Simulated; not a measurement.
# GeSb2: a trial structure relaxed, part 2 of 3

Aim: relax GeSb2 from this start, anti-cuprite type (Pn-3m, No. 224), and see where it ends.

DFT PBE, scalar-relativistic, plane waves, PAW. The steps go on from the part before.

### Step 3. A loose first relaxation


input.yaml: that of step 2 with these lines changed.

```diff
@@ -25 +25,6 @@
   eigenvalues: true
+relax:
+  adjacent_minimum: "off"
+  f_tol: 0.04
+  max_steps: 70
+  cell: { stress_tol: 0.4 }
```

Started as:

```bash
dft run input.yaml --threads 1 --pin off --max-ram 2560MiB --backend cpu --events-out ev --progress --plain --runs-dir out
```

The program printed:

```text
Warning: RAYON_NUM_THREADS=1 ignored (pool sized by the plan → 1); use --threads N
Engine: dft, x86_64-unknown-linux-gnu
Pseudopotentials: kind: paw
Pseudopotential: Ge, paw, valence charge 14, recommended cutoff 420 eV (normal), Ge.paw
Pseudopotential: Sb, paw, valence charge 15, recommended cutoff 420 eV (normal), Sb.paw
Functional definition: PBE
  parameter kappa = 0.804
  parameter beta = 0.06672455060314922
  exchange = pbe_x(kappa = kappa, mu = beta*pi^2/3)
  correlation = pbe_c(beta = beta)
Crystal: 6 atoms, lattice volume = 165.996 Å³
Basis set: ecut = 420 eV, 3239 PW (Γ), exchange–correlation on 80×80×80 points (8 copies of the dense FFT grid, shifted against one another)
Bands: 53, of which v1, the nominal top of the filled ones, is band 44 counted from 1 (43 counted from 0)
Symmetry: 48 space group operations
Space group: Pn-3m (ITA 224), of the structure as read, at distance tolerance 5.5e-5 Å
k-points: 10 of 64
Non-local potential: Ge, projectors of the file, l = 0: 2, l = 1: 2, l = 2: 3, l = 3: 1
Non-local potential: Sb, projectors of the file, l = 0: 2, l = 1: 2, l = 2: 2, l = 3: 2
PAW form: soft (Blöchl's): semilocal exchange-correlation on the pseudo side does not see the compensation charge
PAW one-centre angular grid: Ge, 590 points (default); XC on 64 Gauss nodes
PAW one-centre angular grid: Sb, 590 points (default); XC on 64 Gauss nodes
Initial density: superposition of atomic densities (neutral atoms: chi_scale 0, normalization atom), corrected by the library's trained network
Initial wavefunctions: pseudopotential atomic-orbital guess
Functional: x = pbe(κ = 0.804, μ = 0.2195149727645171), c = pbe(β = 0.06672455060314922)
SCF iter   1: F=—  HF=-34520.642711 eV  |F-HF|=—  |Δ(HF+E_count)|=         —  Δρ=1.53e-3  dr2=4.22e-3  ethr=1.77e-3  ⟨swp⟩=8.4  Hψ=2315  notcnv=0  defer=4
preconditioner: auto → Resta (q_TF=auto, 2.454 Å⁻¹)  ε∞=4.2  [insulator: Δε(μ)=0.145 eV  Ē_g=8.485 eV  σ=0.100 eV  W_gap=0.69  n_scr=32 (ndim 8)  ℏωp=15.3 eV  f_vac=0.006  D(μ)=3.47/eV (n_scr^D=18)  ε∞_Penn≈4.2]
SCF iter   2: F=—  HF=-34520.642857 eV  |F-HF|=—  |Δ(HF+E_count)|=   1.46e-4  Δρ=9.76e-4  dr2=1.87e-3  ethr=4.80e-6  ⟨swp⟩=2.3  Hψ=1032  notcnv=0  defer=5
SCF iter   3: F=—  HF=-34520.643673 eV  |F-HF|=—  |Δ(HF+E_count)|=   8.16e-4  Δρ=3.30e-4  dr2=2.64e-4  ethr=2.13e-6  ⟨swp⟩=2.0  Hψ=737  notcnv=0  defer=5
SCF iter   4: F=—  HF=-34520.643563 eV  |F-HF|=—  |Δ(HF+E_count)|=   1.10e-4  Δρ=1.30e-4  dr2=4.94e-5  ethr=3.00e-7  ⟨swp⟩=2.0  Hψ=723  notcnv=0  defer=5
SCF iter   5: F=—  HF=-34520.643614 eV  |F-HF|=—  |Δ(HF+E_count)|=   5.06e-5  Δρ=7.50e-5  dr2=1.90e-5  ethr=5.61e-8  ⟨swp⟩=2.0  Hψ=937  notcnv=0  defer=5
SCF iter   6: F=—  HF=-34520.643611 eV  |F-HF|=—  |Δ(HF+E_count)|=   3.00e-6  Δρ=3.14e-5  dr2=3.21e-6  ethr=2.16e-8  ⟨swp⟩=2.0  Hψ=729  notcnv=0  defer=5
SCF iter   7: F=—  HF=-34520.643610 eV  |F-HF|=—  |Δ(HF+E_count)|=   1.04e-7  Δρ=1.12e-5  dr2=4.54e-7  ethr=3.65e-9  ⟨swp⟩=2.0  Hψ=617  notcnv=0  defer=5
SCF iter   8: F=-34520.643610 eV  HF=-34520.643610 eV  |F-HF|=3.96e-9  |Δ(HF+E_count)|=   1.25e-7  Δρ=1.42e-6  dr2=6.83e-9  ethr=1.14e-10  ⟨swp⟩=11.3  Hψ=2142  notcnv=0
SCF 1 converged in 8 iterations: F = -34520.643610 eV  dr2 = 6.83e-9
relax step   1: F+E_penalty+E_count = -34520.64361035 eV  Δ(F+E_penalty+E_count) = +0.000e0 eV  max|allowed force component| = 1.079e-17 eV/Å  Δτ_max = 0.0000 Å  P = +17.442 GPa  Ω = 165.996 Å³  (8 SCF iters, dr2 threshold 1.00e-7 eV, accepted)
Crystal: 6 atoms, lattice volume = 191.476 Å³
Basis set: ecut = 420 eV, 3743 PW (Γ), exchange–correlation on 80×80×80 points (8 copies of the dense FFT grid, shifted against one another)
Initial density: handed on by an earlier stage of this run
Initial wavefunctions: those handed on with the density
iter 1 solved again at ethr=7.71e-5 eV; its pass at ethr=3.10e-3 eV (dr2=6.78e-2 eV) is discarded
SCF iter   1: F=—  HF=-34522.443416 eV  |F-HF|=—  |Δ(HF+E_count)|=         —  Δρ=4.55e-3  dr2=6.84e-2  ethr=7.71e-5  ⟨swp⟩=1.2  Hψ=2684  notcnv=0
preconditioner: auto → LDOS  [insulator: Δε(μ)=0.108 eV  Ē_g=7.845 eV  σ=0.100 eV  W_gap=0.55  n_scr=32 (ndim 8)  ℏωp=14.2 eV  f_vac=0.015  D(μ)=5.50/eV (n_scr^D=32)  ε∞_Penn≈4.3  β→1.0]
SCF iter   2: F=—  HF=-34522.432174 eV  |F-HF|=—  |Δ(HF+E_count)|=   1.12e-2  Δρ=9.49e-4  dr2=1.36e-3  ethr=7.71e-5  ⟨swp⟩=2.0  Hψ=652  notcnv=0
SCF iter   3: F=—  HF=-34522.432721 eV  |F-HF|=—  |Δ(HF+E_count)|=   5.47e-4  Δρ=1.79e-4  dr2=1.16e-4  ethr=1.54e-6  ⟨swp⟩=2.0  Hψ=667  notcnv=0
SCF iter   4: F=—  HF=-34522.432791 eV  |F-HF|=—  |Δ(HF+E_count)|=   6.94e-5  Δρ=4.65e-5  dr2=4.12e-6  ethr=1.32e-7  ⟨swp⟩=2.0  Hψ=671  notcnv=0
SCF iter   5: F=—  HF=-34522.432792 eV  |F-HF|=—  |Δ(HF+E_count)|=   1.43e-6  Δρ=2.62e-5  dr2=1.37e-6  ethr=6.82e-10  ⟨swp⟩=9.5  Hψ=2589  notcnv=0
SCF iter   6: F=-34522.432791 eV  HF=-34522.432791 eV  |F-HF|=2.64e-8  |Δ(HF+E_count)|=   6.72e-7  Δρ=5.44e-6  dr2=5.20e-8  ethr=6.82e-10  ⟨swp⟩=5.9  Hψ=2133  notcnv=0
SCF 2 converged in 6 iterations: F = -34522.432791 eV  dr2 = 5.20e-8
relax step   2: F+E_penalty+E_count = -34522.43279133 eV  Δ(F+E_penalty+E_count) = -1.789e0 eV  max|allowed force component| = 1.727e-16 eV/Å  Δτ_max = 0.0000 Å  P = +6.537 GPa  Ω = 191.476 Å³  energy of the carried Pulay correction = -5.553e-3 eV  (6 SCF iters, dr2 threshold 6.00e-7 eV, accepted)
Crystal: 6 atoms, lattice volume = 210.820 Å³
Basis set: ecut = 420 eV, 4067 PW (Γ), exchange–correlation on 80×80×80 points (8 copies of the dense FFT grid, shifted against one another)
iter 1 solved again at ethr=1.76e-5 eV; its pass at ethr=3.10e-3 eV (dr2=1.55e-2 eV) is discarded
SCF iter   1: F=—  HF=-34522.923401 eV  |F-HF|=—  |Δ(HF+E_count)|=         —  Δρ=2.21e-3  dr2=1.63e-2  ethr=1.76e-5  ⟨swp⟩=3.3  Hψ=3091  notcnv=0
preconditioner: auto → LDOS  [metal: Δε(μ)=0.009 eV  Ē_g=7.470 eV  σ=0.100 eV  W_gap=0.05  n_scr=32 (ndim 8)  ℏωp=13.5 eV  f_vac=0.024  D(μ)=6.65/eV (n_scr^D=56)  β→1.0]
SCF iter   2: F=—  HF=-34522.921756 eV  |F-HF|=—  |Δ(HF+E_count)|=   1.64e-3  Δρ=4.37e-4  dr2=3.04e-4  ethr=1.76e-5  ⟨swp⟩=2.0  Hψ=646  notcnv=0
SCF iter   3: F=—  HF=-34522.922012 eV  |F-HF|=—  |Δ(HF+E_count)|=   2.56e-4  Δρ=1.87e-4  dr2=8.50e-5  ethr=3.46e-7  ⟨swp⟩=2.0  Hψ=788  notcnv=0
SCF iter   4: F=—  HF=-34522.921973 eV  |F-HF|=—  |Δ(HF+E_count)|=   3.95e-5  Δρ=1.03e-4  dr2=1.97e-5  ethr=9.66e-8  ⟨swp⟩=2.0  Hψ=767  notcnv=0
SCF iter   5: F=—  HF=-34522.921962 eV  |F-HF|=—  |Δ(HF+E_count)|=   1.10e-5  Δρ=3.04e-5  dr2=2.64e-6  ethr=2.24e-8  ⟨swp⟩=2.0  Hψ=754  notcnv=0
SCF iter   6: F=-34522.921961 eV  HF=-34522.921962 eV  |F-HF|=8.73e-8  |Δ(HF+E_count)|=   4.08e-8  Δρ=6.94e-6  dr2=9.28e-8  ethr=6.82e-10  ⟨swp⟩=8.4  Hψ=2330  notcnv=0
SCF 3 converged in 6 iterations: F = -34522.921961 eV  dr2 = 9.28e-8
relax step   3: F+E_penalty+E_count = -34522.92196144 eV  Δ(F+E_penalty+E_count) = -4.892e-1 eV  max|allowed force component| = 6.014e-17 eV/Å  Δτ_max = 0.0000 Å  P = +1.845 GPa  Ω = 210.820 Å³  energy of the carried Pulay correction = -9.271e-3 eV  (6 SCF iters, dr2 threshold 6.00e-7 eV, accepted)
Crystal: 6 atoms, lattice volume = 219.534 Å³
Basis set: ecut = 420 eV, 4337 PW (Γ), exchange–correlation on 80×80×80 points (8 copies of the dense FFT grid, shifted against one another)
iter 1 solved again at ethr=3.68e-6 eV; its pass at ethr=3.10e-3 eV (dr2=3.24e-3 eV) is discarded
SCF iter   1: F=—  HF=-34522.974931 eV  |F-HF|=—  |Δ(HF+E_count)|=         —  Δρ=9.02e-4  dr2=3.42e-3  ethr=3.68e-6  ⟨swp⟩=3.3  Hψ=3018  notcnv=0
preconditioner: auto → LDOS  [metal: Δε(μ)=0.009 eV  Ē_g=7.324 eV  σ=0.100 eV  W_gap=0.05  n_scr=56 (ndim 8)  ℏωp=13.3 eV  f_vac=0.028  D(μ)=7.15/eV (n_scr^D=56)  β→1.0]
SCF iter   2: F=—  HF=-34522.974375 eV  |F-HF|=—  |Δ(HF+E_count)|=   5.56e-4  Δρ=2.29e-4  dr2=8.04e-5  ethr=3.68e-6  ⟨swp⟩=2.3  Hψ=695  notcnv=0
SCF iter   3: F=—  HF=-34522.974448 eV  |F-HF|=—  |Δ(HF+E_count)|=   7.33e-5  Δρ=1.62e-4  dr2=5.41e-5  ethr=9.13e-8  ⟨swp⟩=2.0  Hψ=767  notcnv=0
SCF iter   4: F=—  HF=-34522.974397 eV  |F-HF|=—  |Δ(HF+E_count)|=   5.13e-5  Δρ=4.12e-5  dr2=3.85e-6  ethr=6.15e-8  ⟨swp⟩=2.0  Hψ=761  notcnv=0
SCF iter   5: F=-34522.974395 eV  HF=-34522.974395 eV  |F-HF|=3.88e-8  |Δ(HF+E_count)|=   1.24e-6  Δρ=1.01e-5  dr2=2.81e-7  ethr=6.82e-10  ⟨swp⟩=9.1  Hψ=2575  notcnv=0
SCF 4 converged in 5 iterations: F = -34522.974395 eV  dr2 = 2.81e-7
relax step   4: F+E_penalty+E_count = -34522.97439545 eV  Δ(F+E_penalty+E_count) = -5.243e-2 eV  max|allowed force component| = 1.145e-16 eV/Å  Δτ_max = 0.0000 Å  P = +0.182 GPa  Ω = 219.534 Å³  energy of the carried Pulay correction = -1.083e-2 eV  (5 SCF iters, dr2 threshold 6.00e-7 eV, accepted)
Basis set: ecut = 420 eV, 4337 PW (Γ), exchange–correlation on 90×90×90 points (8 copies of the dense FFT grid, shifted against one another)
Initial wavefunctions: pseudopotential atomic-orbital guess (no wavefunctions were taken with the density)
iter 1 solved again at ethr=1.57e-6 eV; its pass at ethr=3.10e-3 eV (dr2=1.38e-3 eV) is discarded
SCF iter   1: F=—  HF=-34522.852147 eV  |F-HF|=—  |Δ(HF+E_count)|=         —  Δρ=2.81e-3  dr2=6.25e-4  ethr=1.57e-6  ⟨swp⟩=2.4  Hψ=3146  notcnv=0
preconditioner: auto → LDOS  [insulator: Δε(μ)=0.207 eV  Ē_g=7.346 eV  σ=0.100 eV  W_gap=0.51  n_scr=56 (ndim 8)  ℏωp=13.3 eV  f_vac=0.026  D(μ)=7.20/eV (n_scr^D=56)  ε∞_Penn≈4.3  β→1.0]
SCF iter   2: F=—  HF=-34523.010659 eV  |F-HF|=—  |Δ(HF+E_count)|=   1.59e-1  Δρ=3.40e-4  dr2=2.60e-4  ethr=7.10e-7  ⟨swp⟩=4.0  Hψ=1220  notcnv=0
SCF iter   3: F=—  HF=-34523.009874 eV  |F-HF|=—  |Δ(HF+E_count)|=   7.85e-4  Δρ=1.97e-4  dr2=3.46e-5  ethr=2.95e-7  ⟨swp⟩=2.1  Hψ=812  notcnv=0
SCF iter   4: F=—  HF=-34523.010407 eV  |F-HF|=—  |Δ(HF+E_count)|=   5.33e-4  Δρ=6.16e-5  dr2=8.01e-6  ethr=3.93e-8  ⟨swp⟩=2.0  Hψ=766  notcnv=0
SCF iter   5: F=—  HF=-34523.010417 eV  |F-HF|=—  |Δ(HF+E_count)|=   1.01e-5  Δρ=2.27e-5  dr2=1.77e-6  ethr=9.11e-9  ⟨swp⟩=3.0  Hψ=984  notcnv=0
SCF iter   6: F=—  HF=-34523.010417 eV  |F-HF|=—  |Δ(HF+E_count)|=   4.73e-8  Δρ=4.78e-6  dr2=7.44e-8  ethr=2.01e-9  ⟨swp⟩=2.0  Hψ=971  notcnv=0
SCF iter   7: F=-34523.010417 eV  HF=-34523.010417 eV  |F-HF|=2.66e-9  |Δ(HF+E_count)|=   8.78e-8  Δρ=6.74e-7  dr2=1.03e-9  ethr=4.36e-12  ⟨swp⟩=5.5  Hψ=2135  notcnv=0
SCF 5 converged in 7 iterations: F = -34523.010417 eV  dr2 = 1.03e-9
relax step   5: F+E_penalty+E_count = -34523.01041687 eV  Δ(F+E_penalty+E_count) = -3.602e-2 eV  max|allowed force component| = 9.599e-17 eV/Å  Δτ_max = 0.0000 Å  P = +0.538 GPa  Ω = 219.534 Å³  stress off target by 5.38e-1 GPa  SCF on the basis re-selected at this cell (its energy is not comparable with the rows above)  (7 SCF iters)
basis re-selected at this cell: Δ(F+E_penalty+E_count) = -3.602e-2 eV, ΔP = +0.357 GPa vs the last step (what re-selecting the basis moved, of the pressure what is left beyond the Pulay correction that the steps carried, after the strain that the cell walked since its last selection, with what the two solves' SCF thresholds leave and, on support functions, any second-order correction that the steps lacked; it is no measure of the basis error at this ecutwfc). The dense FFT grid was sized anew with the basis: this SCF ran on 45×45×45 points, the steps before it on 40×40×40, so part of this shift can come from that change (see relax.cell in the input reference). This SCF's stress stands 5.38e-1 GPa from its target on what of the cell is left free (relax.cell.stress_tol is 4.00e-1 GPa) and its largest allowed force component is 9.60e-17 eV/Å (relax.f_tol is 4.00e-2 eV/Å): not within both, so this SCF does not close the relaxation
Crystal: 6 atoms, lattice volume = 222.492 Å³
Basis set: ecut = 420 eV, 4385 PW (Γ), exchange–correlation on 90×90×90 points (8 copies of the dense FFT grid, shifted against one another)
iter 1 solved again at ethr=3.78e-7 eV; its pass at ethr=3.10e-3 eV (dr2=3.33e-4 eV) is discarded
SCF iter   1: F=—  HF=-34523.015861 eV  |F-HF|=—  |Δ(HF+E_count)|=         —  Δρ=2.80e-4  dr2=3.72e-4  ethr=3.78e-7  ⟨swp⟩=2.7  Hψ=2839  notcnv=0
preconditioner: auto → LDOS  [metal: Δε(μ)=0.011 eV  Ē_g=7.284 eV  σ=0.100 eV  W_gap=0.06  n_scr=56 (ndim 8)  ℏωp=13.2 eV  f_vac=0.028  D(μ)=7.18/eV (n_scr^D=56)  β→1.0]
SCF iter   2: F=—  HF=-34523.015796 eV  |F-HF|=—  |Δ(HF+E_count)|=   6.50e-5  Δρ=6.47e-5  dr2=1.05e-5  ethr=3.78e-7  ⟨swp⟩=2.0  Hψ=643  notcnv=0
SCF iter   3: F=—  HF=-34523.015799 eV  |F-HF|=—  |Δ(HF+E_count)|=   2.55e-6  Δρ=1.31e-5  dr2=6.80e-7  ethr=6.82e-10  ⟨swp⟩=9.9  Hψ=2579  notcnv=0
SCF iter   4: F=-34523.015799 eV  HF=-34523.015799 eV  |F-HF|=8.62e-8  |Δ(HF+E_count)|=   4.16e-8  Δρ=5.41e-6  dr2=6.36e-8  ethr=6.82e-10  ⟨swp⟩=4.9  Hψ=1753  notcnv=0
SCF 6 converged in 4 iterations: F = -34523.015799 eV  dr2 = 6.36e-8
relax step   6: F+E_penalty+E_count = -34523.01579876 eV  Δ(F+E_penalty+E_count) = -5.382e-3 eV  max|allowed force component| = 4.048e-17 eV/Å  Δτ_max = 0.0000 Å  P = +0.102 GPa  Ω = 222.492 Å³  energy of the carried Pulay correction = -4.790e-4 eV  (4 SCF iters, dr2 threshold 6.00e-7 eV, accepted)
iter 1 solved again at ethr=5.04e-7 eV; its pass at ethr=3.10e-3 eV (dr2=4.43e-4 eV) is discarded
SCF iter   1: F=—  HF=-34523.010708 eV  |F-HF|=—  |Δ(HF+E_count)|=         —  Δρ=3.00e-4  dr2=4.73e-6  ethr=5.04e-7  ⟨swp⟩=3.0  Hψ=3212  notcnv=0
preconditioner: auto → LDOS  [metal: Δε(μ)=0.016 eV  Ē_g=7.285 eV  σ=0.100 eV  W_gap=0.09  n_scr=56 (ndim 8)  ℏωp=13.2 eV  f_vac=0.027  D(μ)=7.18/eV (n_scr^D=56)  β→1.0]
SCF iter   2: F=—  HF=-34523.016263 eV  |F-HF|=—  |Δ(HF+E_count)|=   5.56e-3  Δρ=1.38e-5  dr2=6.00e-7  ethr=5.38e-9  ⟨swp⟩=2.9  Hψ=805  notcnv=0
SCF iter   3: F=—  HF=-34523.016262 eV  |F-HF|=—  |Δ(HF+E_count)|=   5.51e-7  Δρ=8.89e-6  dr2=1.84e-7  ethr=6.81e-10  ⟨swp⟩=2.0  Hψ=771  notcnv=0
SCF iter   4: F=—  HF=-34523.016263 eV  |F-HF|=—  |Δ(HF+E_count)|=   5.24e-7  Δρ=3.81e-6  dr2=4.88e-8  ethr=2.09e-10  ⟨swp⟩=2.0  Hψ=759  notcnv=0
SCF iter   5: F=—  HF=-34523.016263 eV  |F-HF|=—  |Δ(HF+E_count)|=   1.65e-7  Δρ=1.22e-6  dr2=6.44e-9  ethr=5.55e-11  ⟨swp⟩=2.5  Hψ=725  notcnv=0
SCF iter   6: F=-34523.016263 eV  HF=-34523.016263 eV  |F-HF|=1.31e-10  |Δ(HF+E_count)|=   8.56e-9  Δρ=2.95e-7  dr2=1.30e-10  ethr=4.36e-12  ⟨swp⟩=7.3  Hψ=1903  notcnv=0
SCF 7 converged in 6 iterations: F = -34523.016263 eV  dr2 = 1.30e-10
relax step   7: F+E_penalty+E_count = -34523.01626299 eV  Δ(F+E_penalty+E_count) = -4.642e-4 eV  max|allowed force component| = 6.129e-17 eV/Å  Δτ_max = 0.0000 Å  P = +0.098 GPa  Ω = 222.492 Å³  stress off target by 9.81e-2 GPa  SCF on the basis re-selected at this cell (its energy is not comparable with the rows above)  (6 SCF iters)
basis re-selected at this cell: Δ(F+E_penalty+E_count) = -4.642e-4 eV, ΔP = -0.004 GPa vs the last step (what re-selecting the basis moved, of the pressure what is left beyond the Pulay correction that the steps carried, after the strain that the cell walked since its last selection, with what the two solves' SCF thresholds leave and, on support functions, any second-order correction that the steps lacked; it is no measure of the basis error at this ecutwfc). This SCF's stress stands 9.81e-2 GPa from its target on what of the cell is left free (relax.cell.stress_tol is 4.00e-1 GPa) and its largest allowed force component is 6.13e-17 eV/Å (relax.f_tol is 4.00e-2 eV/Å): within both
SCF converged after 6 iterations
Free energy (F): -34523.016263 eV
Harris-Foulkes:  -34523.016263 eV  (|F-HF|=1.31e-10)
Internal energy: -34522.980363 eV  (E = F + TS)
E sigma→0 (E₀):  -34522.998313 eV
Entropy (-TS):   -0.035900 eV (-5.983 meV/atom)
Fermi energy:    5.673073 eV
--- Per-component energies (eV) ---
  E_band       = -1286.227758
  E_kinetic    = 1041.357897
  E_local      = -13314.750670  (includes V_loc(G=0)·N_el)
  E_nonlocal   = 2279.578381
  E_hartree    = 5901.725771
  E_xc         = -698.776822
  E_vxc        = -505.475636  (∫ρ·V_xc dr)
  E_paw        = -22333.791450  (= ΣΔE_a)
  E_vpaw       = -2590.389140  (= ΣTr[D̂ρ^β])
  E_aug_tail   = 0.000523  (compensation charges beyond the density's cutoff)
  E_ewald      = -7398.323992
  E_smearing   = -0.035900  (= −TS)
  E_closure    = 0.000000  (closes the sum)
  Σ components = -34523.016263   (vs F -34523.016263, Δ=0.00e0)
--- Forces (eV/Å), atoms counted from 1 ---
  atom   1  Ge    -0.00000000     0.00000000     0.00000000
  atom   2  Ge     0.00000000    -0.00000000    -0.00000000
  atom   3  Sb     0.00000000    -0.00000000     0.00000000
  atom   4  Sb    -0.00000000    -0.00000000     0.00000000
  atom   5  Sb    -0.00000000    -0.00000000    -0.00000000
  atom   6  Sb    -0.00000000    -0.00000000    -0.00000000
  max |Σ_I F_I| component: 9.25e-18 eV/Å
--- Stress (GPa, compression-positive) ---
        0.098085       0.000000      -0.000000
        0.000000       0.098085       0.000000
       -0.000000       0.000000       0.098085
  P = ⅓ Tr σ = 0.0981 GPa (0.981 kbar)
--- Band table (eV; the first three rows and the last of 10) ---
  k-point 0: bands = ["-23.3276", "-23.3218", "-23.3218", "-23.3218", "-23.2772", "-23.2772", "-23.2762", "-23.2762", "-23.2762", "-23.2710", "-23.2710", "-23.2710", "-23.2537", "-23.2537", "-23.2521", "-23.2521", "-23.2521", "-23.2487", "-23.2487", "-23.2487", "-19.0394", "-19.0394", "-19.0394", "-19.0298", "-19.0298", "-19.0298", "-19.0189", "-19.0189", "-19.0159", "-19.0159", "-5.7434", "-3.6937", "-3.0592", "-3.0592", "-3.0592", "1.2990", "2.2940", "2.2940", "2.2940", "3.3686", "3.3686", "5.6878", "5.6878", "5.6878", "6.7078", "6.7078", "6.7078", "6.7550", "6.7550", "6.7550", "10.0500", "10.0500", "10.1993"]
  k-point 1: bands = ["-23.3268", "-23.3226", "-23.3218", "-23.3218", "-23.2770", "-23.2763", "-23.2762", "-23.2757", "-23.2757", "-23.2719", "-23.2715", "-23.2715", "-23.2535", "-23.2530", "-23.2524", "-23.2518", "-23.2518", "-23.2495", "-23.2491", "-23.2491", "-19.0391", "-19.0391", "-19.0380", "-19.0312", "-19.0301", "-19.0301", "-19.0184", "-19.0184", "-19.0163", "-19.0163", "-5.5728", "-4.3496", "-3.0460", "-3.0460", "-2.3048", "0.1411", "2.2687", "2.2687", "3.5524", "3.5926", "3.7025", "5.1340", "5.3323", "5.3323", "6.0678", "6.1244", "6.1244", "6.5546", "8.0101", "8.0101", "9.2885", "10.4842", "11.0478"]
  k-point 2: bands = ["-23.3247", "-23.3247", "-23.3217", "-23.3217", "-23.2766", "-23.2766", "-23.2749", "-23.2749", "-23.2740", "-23.2740", "-23.2723", "-23.2723", "-23.2530", "-23.2530", "-23.2513", "-23.2513", "-23.2513", "-23.2513", "-23.2496", "-23.2496", "-19.0387", "-19.0387", "-19.0346", "-19.0346", "-19.0305", "-19.0305", "-19.0174", "-19.0174", "-19.0173", "-19.0173", "-5.0831", "-5.0831", "-3.0327", "-3.0327", "-1.1818", "-1.1818", "2.2372", "2.2372", "4.2331", "4.2331", "4.4107", "4.4107", "5.2572", "5.2572", "5.6630", "5.6630", "5.6977", "5.6977", "9.3695", "9.3695", "9.9001", "9.9001", "10.5594"]
  k-point 9: bands = ["-23.3252", "-23.3226", "-23.3226", "-23.3226", "-23.2774", "-23.2774", "-23.2757", "-23.2757", "-23.2757", "-23.2713", "-23.2713", "-23.2713", "-23.2527", "-23.2527", "-23.2527", "-23.2512", "-23.2512", "-23.2512", "-23.2491", "-23.2491", "-19.0394", "-19.0394", "-19.0394", "-19.0298", "-19.0298", "-19.0298", "-19.0188", "-19.0188", "-19.0159", "-19.0159", "-5.2633", "-3.7769", "-3.3339", "-3.3339", "-3.3339", "1.5423", "1.5423", "1.5423", "1.9476", "4.6694", "4.6694", "4.6694", "6.4004", "6.4004", "6.7281", "6.7281", "6.7281", "7.2188", "7.2188", "7.2188", "9.6399", "10.8382", "10.8382"]
--- Relaxed structure (5 steps of the walk, 5 accepted, 2 SCFs on fresh bases) ---
  F+E_penalty+E_count = -34523.01626299 eV   max|allowed force component| = 6.129e-17 eV/Å   (the final SCF, on the basis selected at the relaxed cell)
  cell:  # Å, volume = 222.4920 Å³
    - [6.0595188579553, -5.031491979711653e-33, -2.5679065925163143e-34]
    - [-5.031491979711653e-33, 6.0595188579553, -1.701238117542058e-33]
    - [-2.5679065925163143e-34, -1.5728427879162425e-33, 6.0595188579553]
  atoms:
    - { symbol: Ge, position: [4.607676497097482e-34, -5.927284382778398e-35, -1.6520955341477798e-34] }
    - { symbol: Ge, position: [0.5, 0.5, 0.5] }
    - { symbol: Sb, position: [0.25, 0.25, 0.25] }
    - { symbol: Sb, position: [0.25, 0.75, 0.75] }
    - { symbol: Sb, position: [0.75, 0.75, 0.25] }
    - { symbol: Sb, position: [0.75, 0.25, 0.75] }
```

Wall time 49 s (1 thread of AMD EPYC 7R43 (Zen 3), shared host); peak memory 0.56 GiB.

The steps of the relaxation:

| step | energy from step 1 (eV/cell) | largest force component (eV/Å) | pressure (GPa) | volume (Å³) |
| --- | --- | --- | --- | --- |
| 1 | 0.0000 | 0.0000 | 17.44 | 166.00 |
| 2 | -1.7892 | 0.0000 | 6.54 | 191.48 |
| 3 | -2.2784 | 0.0000 | 1.85 | 210.82 |
| 4 | -2.3308 | 0.0000 | 0.18 | 219.53 |
| 5 | -2.3668 | 0.0000 | 0.54 | 219.53 |
| 6 | -2.3722 | 0.0000 | 0.10 | 222.49 |
| 7 | -2.3727 | 0.0000 | 0.10 | 222.49 |

Step 1 is the start. Steps 5, 7 each repeat the geometry before them on a plane-wave basis chosen anew, so the energy can jump there without any move.

|  | before | after | change |
| --- | --- | --- | --- |
| a (Å) | 5.496 | 6.060 | +10.3 % |
| b (Å) | 5.496 | 6.060 | +10.3 % |
| c (Å) | 5.496 | 6.060 | +10.3 % |
| volume (Å³/atom) | 27.67 | 37.08 | +34.0 % |
| shortest distance (Å) | 2.380 | 2.624 | +10.3 % |
| space group (0.01 Å) | Pn-3m | Pn-3m | same |

Forces and stress were held to the start's 48 operations: a distortion of lower symmetry was not tested.

[end of part 2 of 3]
